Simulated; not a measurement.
# Alloy of GaAs and InP (12 of 32 As sites, 12 of 32 Ga sites exchanged), 64 atoms, part 2 of 3

unnamed code, PAW. The steps go on from the part before.

## Step 3: Single point with HSE06

File in.yaml:

```yaml
crystal:
  lattice:
    - [11.472903, 0.000000, 0.000000]
    - [0.000000, 11.472903, 0.000000]
    - [0.000000, 0.000000, 11.472903]
  atoms:
    - { symbol: Ga, position: [0.992326, 0.999843, 0.007455] }
    - { symbol: Ga, position: [0.006552, 0.002454, 0.494974] }
    - { symbol: Ga, position: [0.997759, 0.498695, 0.008340] }
    - { symbol: Ga, position: [0.999504, 0.505949, 0.488732] }
    - { symbol: Ga, position: [0.499450, 0.999746, 0.003046] }
    - { symbol: Ga, position: [0.502155, 0.999824, 0.493253] }
    - { symbol: Ga, position: [0.503770, 0.499783, 0.004584] }
    - { symbol: Ga, position: [0.492461, 0.494891, 0.493421] }
    - { symbol: Ga, position: [0.252209, 0.248955, 0.003030] }
    - { symbol: Ga, position: [0.750105, 0.246027, 0.003138] }
    - { symbol: Ga, position: [0.748031, 0.752960, 0.011040] }
    - { symbol: Ga, position: [0.251375, 0.999620, 0.243390] }
    - { symbol: Ga, position: [0.247768, 0.006779, 0.747641] }
    - { symbol: Ga, position: [0.250321, 0.499140, 0.250796] }
    - { symbol: Ga, position: [0.751672, 0.995347, 0.247001] }
    - { symbol: Ga, position: [0.750584, 0.504855, 0.244748] }
    - { symbol: Ga, position: [0.000361, 0.249240, 0.246232] }
    - { symbol: Ga, position: [0.991551, 0.750210, 0.246446] }
    - { symbol: Ga, position: [0.501060, 0.249551, 0.244860] }
    - { symbol: Ga, position: [0.494627, 0.251556, 0.749836] }
    - { symbol: As, position: [0.125233, 0.124730, 0.124058] }
    - { symbol: As, position: [0.120231, 0.622468, 0.132398] }
    - { symbol: As, position: [0.626804, 0.122815, 0.125636] }
    - { symbol: As, position: [0.612939, 0.124552, 0.626491] }
    - { symbol: As, position: [0.615327, 0.619974, 0.614326] }
    - { symbol: As, position: [0.375095, 0.375485, 0.125674] }
    - { symbol: As, position: [0.374913, 0.885756, 0.624491] }
    - { symbol: As, position: [0.871620, 0.372661, 0.126221] }
    - { symbol: As, position: [0.884886, 0.380897, 0.617971] }
    - { symbol: As, position: [0.879807, 0.883481, 0.618591] }
    - { symbol: As, position: [0.379918, 0.119949, 0.365717] }
    - { symbol: As, position: [0.373884, 0.125546, 0.874989] }
    - { symbol: As, position: [0.881019, 0.118871, 0.366379] }
    - { symbol: As, position: [0.874301, 0.628784, 0.890758] }
    - { symbol: As, position: [0.120433, 0.377689, 0.368771] }
    - { symbol: As, position: [0.126373, 0.376148, 0.888608] }
    - { symbol: As, position: [0.120438, 0.877373, 0.363066] }
    - { symbol: As, position: [0.124882, 0.889419, 0.877146] }
    - { symbol: As, position: [0.618995, 0.382469, 0.363538] }
    - { symbol: As, position: [0.619097, 0.365084, 0.881828] }
    - { symbol: P, position: [0.124620, 0.114268, 0.623099] }
    - { symbol: P, position: [0.119883, 0.615151, 0.616274] }
    - { symbol: P, position: [0.630649, 0.621281, 0.120802] }
    - { symbol: P, position: [0.386080, 0.374567, 0.624247] }
    - { symbol: P, position: [0.378075, 0.886331, 0.126658] }
    - { symbol: P, position: [0.871783, 0.873120, 0.126961] }
    - { symbol: P, position: [0.373760, 0.612504, 0.371456] }
    - { symbol: P, position: [0.383243, 0.619330, 0.885170] }
    - { symbol: P, position: [0.874522, 0.125359, 0.892049] }
    - { symbol: P, position: [0.877682, 0.621242, 0.363131] }
    - { symbol: P, position: [0.626291, 0.886535, 0.371269] }
    - { symbol: P, position: [0.625764, 0.874236, 0.895747] }
    - { symbol: In, position: [0.251871, 0.248453, 0.502778] }
    - { symbol: In, position: [0.254473, 0.753121, 0.003966] }
    - { symbol: In, position: [0.249266, 0.745548, 0.495998] }
    - { symbol: In, position: [0.748234, 0.250834, 0.495050] }
    - { symbol: In, position: [0.751326, 0.750657, 0.489682] }
    - { symbol: In, position: [0.255415, 0.500248, 0.749654] }
    - { symbol: In, position: [0.747800, 0.001190, 0.762203] }
    - { symbol: In, position: [0.748348, 0.499605, 0.752912] }
    - { symbol: In, position: [0.002608, 0.242705, 0.754643] }
    - { symbol: In, position: [0.004478, 0.748073, 0.748538] }
    - { symbol: In, position: [0.501930, 0.749258, 0.249822] }
    - { symbol: In, position: [0.502626, 0.753605, 0.758751] }
kpoints:
  mp_grid: { grid: [1, 1, 1] }
hamiltonian:
  xc: hse06
scf:
  occupations: { method: fermi_dirac, width: 0.01 }
output:
  forces: true
  eigenvalues: true
  populations: true
  eigenstates: { kpoints: [[0, 0, 0]], e_range: [-6.0, 6.0], localisation: true }
  write_density: true
  write_potential: true
  elf: true
  volumetric_format: npy
```

The run is started by

```sh
$ dft run in.yaml --threads 4 --pin off --max-ram 42750MiB --runs-dir r --events-out ev --progress --plain --backend cuda --devices 0, --max-vram 37GiB
```

The program printed:

```text
Pseudopotentials: kind: paw
Functional definition: HSE06
  parameter a = 0.25
  parameter omega = 0.11/bohr
  exchange = pbe_x - a*pbe_x_sr(omega) + a*exact_x_sr(omega)
  correlation = pbe_c
Crystal: 64 atoms, lattice volume = 1510.150 Å³
Basis set: ecut = 420 eV, 29423 PW (Γ), exchange–correlation on 160×160×160 points (8 copies of the dense FFT grid, shifted against one another)
Bands: 466, of which v1, the nominal top of the filled ones, is band 388 counted from 1 (387 counted from 0)
Symmetry: 1 space group operations
Space group: P1 (ITA 1), of the structure as read, at distance tolerance 1.1e-4 Å
k-points: 1
Non-local potential: Ga, projectors of the file, l = 0: 2, l = 1: 2, l = 2: 3, l = 3: 1
Non-local potential: As, projectors of the file, l = 0: 2, l = 1: 2, l = 2: 3, l = 3: 1
Non-local potential: P, projectors of the file, l = 0: 2, l = 1: 2, l = 2: 2
Non-local potential: In, projectors of the file, l = 0: 2, l = 1: 2, l = 2: 2, l = 3: 2
PAW form: soft (Blöchl's): semilocal exchange-correlation on the pseudo side does not see the compensation charge
PAW frozen core: Ga, regenerated for the run's functional, and the local potential with it (the file was generated under x = pbe(κ = 0.804, μ = 0.2195149727645171), c = pbe(β = 0.06672455060314922))
PAW frozen core: As, regenerated for the run's functional, and the local potential with it (the file was generated under x = pbe(κ = 0.804, μ = 0.2195149727645171), c = pbe(β = 0.06672455060314922))
PAW frozen core: P, regenerated for the run's functional, and the local potential with it (the file was generated under x = pbe(κ = 0.804, μ = 0.2195149727645171), c = pbe(β = 0.06672455060314922))
PAW frozen core: In, regenerated for the run's functional, and the local potential with it (the file was generated under x = pbe(κ = 0.804, μ = 0.2195149727645171), c = pbe(β = 0.06672455060314922))
PAW one-centre angular grid: Ga, 590 points (default); XC on 64 Gauss nodes
PAW one-centre angular grid: As, 590 points (default); XC on 64 Gauss nodes
PAW one-centre angular grid: P, 110 points (default); XC on 64 Gauss nodes
PAW one-centre angular grid: In, 590 points (default); XC on 64 Gauss nodes
Initial density: superposition of atomic densities (neutral atoms: chi_scale 0, normalization atom), corrected by the library's trained network
Initial wavefunctions: pseudopotential atomic-orbital guess
Functional: x = pbe(κ = 0.804, μ = 0.2195149727645171), c = pbe(β = 0.06672455060314922), warm-up for x = pbe(κ = 0.804, μ = 0.2195149727645171) + 0.25 (exact − pbe) at short range (hse, ω = 0.20786987370883472 Å⁻¹), c = pbe(β = 0.06672455060314922); HSE06 as pw.x's `hse` composes it (authors' and Libxc's form: `xc: wpbeh`)
SCF iter   1: F=—  HF=-249039.172720 eV  |F-HF|=—  |Δ(HF+E_count)|=         —  Δρ=1.82e-3  dr2=3.06e-2  ethr=1.77e-3  ⟨swp⟩=20.0  Hψ=2029  notcnv=1
preconditioner: auto → none  [insulator: Δε(μ)=0.481 eV  Ē_g=14.034 eV  σ=0.010 eV  W_gap=1.00  n_scr=364 (ndim 8)  ℏωp=22.9 eV  f_vac=0.057  D(μ)=0.00/eV (n_scr^D=0)]
SCF iter   2: F=—  HF=-249039.181859 eV  |F-HF|=—  |Δ(HF+E_count)|=   9.14e-3  Δρ=6.82e-4  dr2=6.30e-3  ethr=3.94e-6  ⟨swp⟩=14.0  Hψ=1950  notcnv=0  defer=25
SCF iter   3: F=—  HF=-249039.184374 eV  |F-HF|=—  |Δ(HF+E_count)|=   2.51e-3  Δρ=3.89e-4  dr2=1.13e-2  ethr=8.12e-7  ⟨swp⟩=12.0  Hψ=1487  notcnv=0  defer=29
SCF iter   4: F=—  HF=-249039.182994 eV  |F-HF|=—  |Δ(HF+E_count)|=   1.38e-3  Δρ=1.97e-4  dr2=1.48e-3  ethr=8.12e-7  ⟨swp⟩=12.0  Hψ=1513  notcnv=0  defer=20
iter 5 solved again at ethr=1.53e-8 eV; its pass at ethr=1.91e-7 eV (dr2=1.18e-4 eV) is discarded
SCF iter   5: F=—  HF=-249039.182960 eV  |F-HF|=—  |Δ(HF+E_count)|=   3.36e-5  Δρ=8.75e-5  dr2=1.46e-4  ethr=1.53e-8  ⟨swp⟩=7.0  Hψ=2115  notcnv=0  defer=8
eigensolver tolerance schedule calibrated: the retry pair's looser diagonalisation under-reported the residual by θ = 0.19 (0.17/decade); ethr = c·dr2/N_el runs at the constant in force after the calibration composes with the one it found (an armed cap, an earlier calibration), c = 3.3e-2
SCF iter   6: F=-249039.182985 eV  HF=-249039.182989 eV  |F-HF|=3.87e-6  |Δ(HF+E_count)|=   2.90e-5  Δρ=2.44e-5  dr2=1.53e-5  ethr=6.30e-9  ⟨swp⟩=6.0  Hψ=1073  notcnv=0  defer=5
SCF 1 stopped early in 6 iterations: F = -249039.182985 eV  dr2 = 1.53e-5
Initial density: handed on by an earlier stage of this run
Initial wavefunctions: those handed on with the density
Functional: x = pbe(κ = 0.804, μ = 0.2195149727645171) + 0.25 (exact − pbe) at short range (hse, ω = 0.20786987370883472 Å⁻¹), c = pbe(β = 0.06672455060314922); HSE06 as pw.x's `hse` composes it (authors' and Libxc's form: `xc: wpbeh`)
Exchange kernel: α = 0.2500, screened, ω = 0.2079 Å⁻¹, Wigner–Seitz truncation, v(0) = 964.1052 eV·Å³, q-mesh 1×1×1, nearest image of the exchange supercell L = 11.47 Å, pair-density grid 54×54×54, without the augmentation charges, whose exchange is taken in its separable form (sized by the pseudopotential files, 80×80×80 at the most), smooth part of the exact exchange by density-matrix convolutio [...]
Frozen-core exchange: fock
SCF iter   1: F=—  HF=-249129.576982 eV  |F-HF|=—  |Δ(HF+E_count)|=         —  Δρ=1.04e-2  dr2=6.86e-1  ethr=1.97e-8  ⟨swp⟩=18.0  Hψ=3272  notcnv=0
preconditioner: auto → none  [insulator: Δε(μ)=1.298 eV  Ē_g=16.454 eV  σ=0.010 eV  W_gap=1.00  n_scr=364 (ndim 8)  ℏωp=22.9 eV  f_vac=0.059  D(μ)=0.00/eV (n_scr^D=0)]
SCF iter   2: F=—  HF=-249129.159169 eV  |F-HF|=—  |Δ(HF+E_count)|=   4.18e-1  Δρ=2.52e-3  dr2=8.65e-2  ethr=1.97e-8  ⟨swp⟩=6.0  Hψ=2333  notcnv=0
SCF iter   3: F=—  HF=-249129.408233 eV  |F-HF|=—  |Δ(HF+E_count)|=   2.49e-1  Δρ=2.62e-3  dr2=5.34e-2  ethr=1.97e-8  ⟨swp⟩=6.0  Hψ=2266  notcnv=0
SCF iter   4: F=—  HF=-249129.404013 eV  |F-HF|=—  |Δ(HF+E_count)|=   4.22e-3  Δρ=9.62e-4  dr2=2.54e-2  ethr=1.97e-8  ⟨swp⟩=6.0  Hψ=2050  notcnv=0
SCF iter   5: F=—  HF=-249129.403801 eV  |F-HF|=—  |Δ(HF+E_count)|=   2.13e-4  Δρ=5.67e-4  dr2=2.14e-2  ethr=1.97e-8  ⟨swp⟩=6.0  Hψ=2012  notcnv=0
SCF iter   6: F=—  HF=-249129.400363 eV  |F-HF|=—  |Δ(HF+E_count)|=   3.44e-3  Δρ=8.65e-5  dr2=8.69e-4  ethr=1.97e-8  ⟨swp⟩=5.0  Hψ=1845  notcnv=0
SCF iter   7: F=—  HF=-249129.406520 eV  |F-HF|=—  |Δ(HF+E_count)|=   6.16e-3  Δρ=1.96e-4  dr2=6.62e-4  ethr=1.21e-8  ⟨swp⟩=6.0  Hψ=1813  notcnv=0
SCF iter   8: F=-249129.406267 eV  HF=-249129.406282 eV  |F-HF|=1.43e-5  |Δ(HF+E_count)|=   2.38e-4  Δρ=2.92e-5  dr2=2.84e-5  ethr=1.21e-8  ⟨swp⟩=4.0  Hψ=1335  notcnv=0
SCF 2 stopped early in 8 iterations: F = -249129.406267 eV  dr2 = 2.84e-5
  Residual-converged pass: ⟨swp⟩=4.0  Hψ=1306  notcnv=0  max |occ|·‖R‖ = 6.3e-6 eV (tolerance 6.7e-6 eV)  dr2=2.86e-5  dr2_onsite=2.86e-6  max |Δocc| = 0.0e0
hybrid outer 1: dexx = +2.909e-1 eV, tail = 1.05e-3 eV
SCF iter   1: F=—  HF=-249129.404891 eV  |F-HF|=—  |Δ(HF+E_count)|=         —  Δρ=5.43e-5  dr2=5.89e-5  ethr=6.77e-7  ⟨swp⟩=13.0  Hψ=1191  notcnv=0
preconditioner: auto → none  [insulator: Δε(μ)=1.370 eV  Ē_g=16.333 eV  σ=0.010 eV  W_gap=1.00  n_scr=364 (ndim 8)  ℏωp=22.9 eV  f_vac=0.059  D(μ)=0.00/eV (n_scr^D=0)]
SCF iter   2: F=—  HF=-249129.404901 eV  |F-HF|=—  |Δ(HF+E_count)|=   1.06e-5  Δρ=2.53e-5  dr2=1.28e-5  ethr=2.09e-9  ⟨swp⟩=4.0  Hψ=1742  notcnv=0
SCF iter   3: F=—  HF=-249129.404925 eV  |F-HF|=—  |Δ(HF+E_count)|=   2.33e-5  Δρ=1.94e-5  dr2=1.37e-5  ethr=4.07e-10  ⟨swp⟩=7.0  Hψ=1608  notcnv=0  defer=5
SCF iter   4: F=—  HF=-249129.404923 eV  |F-HF|=—  |Δ(HF+E_count)|=   1.87e-6  Δρ=5.98e-6  dr2=5.60e-6  ethr=4.07e-10  ⟨swp⟩=6.0  Hψ=1113  notcnv=0
SCF iter   5: F=—  HF=-249129.404921 eV  |F-HF|=—  |Δ(HF+E_count)|=   1.14e-6  Δρ=2.59e-6  dr2=1.67e-7  ethr=2.25e-10  ⟨swp⟩=5.0  Hψ=972  notcnv=0
SCF iter   6: F=—  HF=-249129.404922 eV  |F-HF|=—  |Δ(HF+E_count)|=   5.72e-7  Δρ=2.12e-6  dr2=1.82e-7  ethr=4.18e-12  ⟨swp⟩=7.0  Hψ=1675  notcnv=0  defer=20
SCF iter   7: F=-249129.404922 eV  HF=-249129.404922 eV  |F-HF|=2.00e-8  |Δ(HF+E_count)|=   4.32e-8  Δρ=4.70e-7  dr2=2.50e-8  ethr=4.18e-12  ⟨swp⟩=7.0  Hψ=1162  notcnv=0  defer=2
SCF 3 converged in 7 iterations: F = -249129.404922 eV  dr2 = 2.50e-8
  Residual-converged pass: ⟨swp⟩=3.0  Hψ=1013  notcnv=0  max |occ|·‖R‖ = 2.4e-6 eV (tolerance 2.5e-6 eV)  dr2=2.57e-8  dr2_onsite=1.28e-9  max |Δocc| = 0.0e0
[... from here the SCF cycle lines were not kept, up to the last twenty ...]
hybrid outer 2: dexx = +2.601e-5 eV, tail = 4.80e-7 eV, Δε = 3.54e-3 eV (about 1.06e-4 eV left of the loop's levels), ΔF = 6.63e-3 eV/Å (tail 8.77e-4)
NSCF: frozen V_eff on 1 k-points
hybrid SCF converged: 2 outer / 15 inner (+6 warm-up), last move |dexx| = 2.60e-5 eV, tail = 4.80e-7 eV
Stability not checked: this state was not tested for a lower state beside it, because the functional holds exact exchange (a hybrid, or Hartree-Fock), whose exchange loop this test does not read (fock_operator; see scf.lower_state_search)
Free energy (F): -249129.404920 eV
Harris-Foulkes:  -249129.404920 eV  (|F-HF|=2.00e-8)
Internal energy: -249129.404920 eV  (E = F + TS)
E sigma→0 (E₀):  -249129.404920 eV
Fermi energy:    8.015494 eV
--- Per-component energies (eV) ---
  E_band       = -8778.963430
  E_kinetic    = 8129.083673
  E_local      = -101931.855299  (includes V_loc(G=0)·N_el)
  E_nonlocal   = -70.282188
  E_hartree    = 49578.146297
  E_xc         = -5034.398081
  E_vxc        = -3738.075109  (∫ρ·V_xc dr)
  E_exx        = -2674.179714  (= α·E_x^exact, valence–valence)
  E_paw        = -131894.459401  (= ΣΔE_a)
  E_vpaw       = -4975.765980  (= ΣTr[D̂ρ^β])
  E_aug_tail   = -0.001892  (compensation charges beyond the density's cutoff)
  E_ewald      = -65223.725277
  E_core_change = -7.733037  (= ΣΔE_core)
  E_smearing   = -0.000000  (= −TS)
  E_closure    = -0.000003  (closes the sum)
  Σ components = -249129.404920   (vs F -249129.404920, Δ=0.00e0)
--- Forces (eV/Å), atoms counted from 1 ---
  atom   1  Ga     0.06368267     0.03531135    -0.00408322
  atom   2  Ga    -0.04250289    -0.05562341    -0.03226179
  atom   3  Ga    -0.00232469     0.00682634     0.01015347
  atom   4  Ga    -0.01818627    -0.07594790     0.00396255
  atom   5  Ga     0.02722527     0.03941325     0.02456650
  atom   6  Ga    -0.04353108     0.02837712     0.02595817
  atom   7  Ga    -0.00374457    -0.04437332    -0.02804438
  atom   8  Ga     0.03410102     0.01457404    -0.02146238
  atom   9  Ga    -0.00847504     0.00104182     0.01214887
  atom  10  Ga    -0.02180140     0.02106014     0.01341697
  atom  11  Ga     0.00358446    -0.04040480    -0.03153534
  atom  12  Ga    -0.01089980     0.01219350     0.01986744
  atom  13  Ga     0.00697661    -0.02082389     0.00471792
  atom  14  Ga    -0.03210708    -0.05420887    -0.02233040
  atom  15  Ga     0.01794341     0.04811484     0.00406610
  atom  16  Ga    -0.01647048    -0.06119156    -0.01328629
  atom  17  Ga    -0.01306549     0.00313551    -0.00538832
  atom  18  Ga     0.04377249    -0.00017855     0.00103891
  atom  19  Ga    -0.01683317     0.01220578    -0.00526156
  atom  20  Ga     0.02065208    -0.04216329     0.02034555
  atom  21  As    -0.04329731    -0.01436657     0.00488896
  atom  22  As     0.00691916    -0.00594934     0.01349473
  atom  23  As    -0.02793250    -0.02785417    -0.01800986
  atom  24  As     0.04411943     0.02574518     0.02409645
  atom  25  As     0.04463407     0.07381409     0.05487915
  atom  26  As     0.02302393     0.01107692    -0.00070929
  atom  27  As    -0.00077342    -0.03886930    -0.00190474
  atom  28  As     0.02554123     0.03263741     0.00898367
  atom  29  As    -0.00288362     0.01424087     0.00092055
  atom  30  As     0.02425351    -0.00395047     0.00416039
  atom  31  As     0.03201059     0.00534257     0.02886062
  atom  32  As    -0.00466290     0.03142200    -0.01070115
  atom  33  As     0.02972607    -0.01041017     0.01530129
  atom  34  As    -0.02503441    -0.02639179    -0.01082838
  atom  35  As     0.01900477     0.04604353     0.01106143
  atom  36  As     0.00402983    -0.01239950    -0.03188098
  atom  37  As    -0.00779854     0.04482307     0.04274259
  atom  38  As     0.00975293    -0.03702271    -0.02497566
  atom  39  As     0.01754452     0.02043351     0.02570320
  atom  40  As     0.01375279     0.06322886     0.03483711
  atom  41  P      0.04742779     0.03357769     0.03896099
  atom  42  P      0.06571385     0.07410224     0.05770124
  atom  43  P      0.01966691     0.00971308     0.01142636
  atom  44  P     -0.03666605    -0.00993957     0.01468010
  atom  45  P     -0.00304180    -0.01736436    -0.01378822
  atom  46  P      0.00269601     0.03203256     0.02865257
  atom  47  P      0.04800777     0.03070297     0.04149274
  atom  48  P      0.02960203     0.02329636    -0.00991233
  atom  49  P     -0.01880781    -0.03560333    -0.02353105
  atom  50  P      0.02294469     0.01863369     0.02500940
  atom  51  P     -0.02575783    -0.03273336    -0.00555739
  atom  52  P     -0.00471254    -0.01030127    -0.02681056
  atom  53  In    -0.02162449    -0.03010691    -0.06826951
  atom  54  In    -0.04919757    -0.01012623    -0.01675331
  atom  55  In    -0.02983537     0.02052129    -0.02398410
  atom  56  In    -0.00353509    -0.01265684    -0.03935130
  atom  57  In    -0.01774436    -0.01450043     0.01029199
  atom  58  In    -0.03173288    -0.03609002    -0.00188985
  atom  59  In    -0.01912401    -0.01236027    -0.04532151
  atom  60  In    -0.02327520    -0.02387872    -0.00979888
  atom  61  In    -0.02452778     0.02316513    -0.01130891
  atom  62  In    -0.03355886     0.02085476    -0.01362551
  atom  63  In    -0.02613541    -0.01166703    -0.02014188
  atom  64  In    -0.03656580    -0.04856317    -0.04561095
  max |Σ_I F_I| component: 3.60e-4 eV/Å
--- Band table (eV) ---
  k-point 0: bands = [... 376 lower levels ..., "6.1769", "6.1956", "6.2340", "6.2952", "6.3138", "6.3347", "6.3850", "6.3886", "6.5387", "7.2975", "7.3147", "7.3287", "8.6997", "9.0086", "9.2080", "9.2612", "9.3481", "9.3944", "9.4610", "9.4952", "9.7106", "9.8261", "9.8995", "10.1112", ... 66 higher levels ...]
--- Löwdin populations: 64 sites ---
  site symbol       q [e]
     0     Ga     12.8577
     1     Ga     12.8664
     2     Ga     12.8673
     3     Ga     12.8613
     4     Ga     12.8668
     5     Ga     12.8656
     6     Ga     12.8629
     7     Ga     12.8688
     8     Ga     12.8821
     9     Ga     12.8861
    10     Ga     12.8794
    11     Ga     12.8781
    12     Ga     12.8771
    13     Ga     12.8788
    14     Ga     12.8731
    15     Ga     12.8737
    16     Ga     12.8798
    17     Ga     12.8764
    18     Ga     12.8803
    19     Ga     12.8800
    20     As     15.0798
    21     As     15.1437
    22     As     15.0811
    23     As     15.2030
    24     As     15.2729
    25     As     15.0816
    26     As     15.2081
    27     As     15.0799
    28     As     15.2698
    29     As     15.2707
    30     As     15.1412
    31     As     15.0866
    32     As     15.1423
    33     As     15.2092
    34     As     15.1397
    35     As     15.2055
    36     As     15.1477
    37     As     15.2107
    38     As     15.1445
    39     As     15.1472
    40      P      5.1868
    41      P      5.2543
    42      P      5.1306
    43      P      5.1892
    44      P      5.1881
    45      P      5.0697
    46      P      5.1887
    47      P      5.2552
    48      P      5.1861
    49      P      5.1306
    50      P      5.1922
    51      P      5.1930
    52     In     12.6452
    53     In     12.6525
    54     In     12.6532
    55     In     12.6550
    56     In     12.6511
    57     In     12.6327
    58     In     12.6371
    59     In     12.6511
    60     In     12.6357
    61     In     12.6535
    62     In     12.6280
    63     In     12.6481
  spilling = 0.001760 (of n_electrons = 776.000000)
```

Run time: 54 s. Hardware: 1 × NVIDIA H100 80GB HBM3 with 4 threads of AMD EPYC 7R13, shared host; peak host memory 4.6 GiB.

Spacing of the frontier levels at the Γ point alone: 1.37 eV (7.329 to 8.700 eV).

Frontier states and how far they spread:

```csv
level (eV),spin,filling,atoms sharing it,main element,its share,largest atom
-0.03,both,2.00,47.8,As,0.51,–
-0.01,both,2.00,47.1,As,0.54,–
0.00,both,2.00,47.4,As,0.53,–
1.37,both,0.00,60.8,Ga,0.38,–
1.68,both,0.00,49.0,Ga,0.44,–
1.88,both,0.00,46.8,Ga,0.37,–
1.93,both,0.00,46.6,Ga,0.34,–
```

On these atoms HSE06 leaves forces up to 0.11 eV/Å (on P42), as they were relaxed at another level of theory (and may have been on other k points).

[end of part 2 of 3]
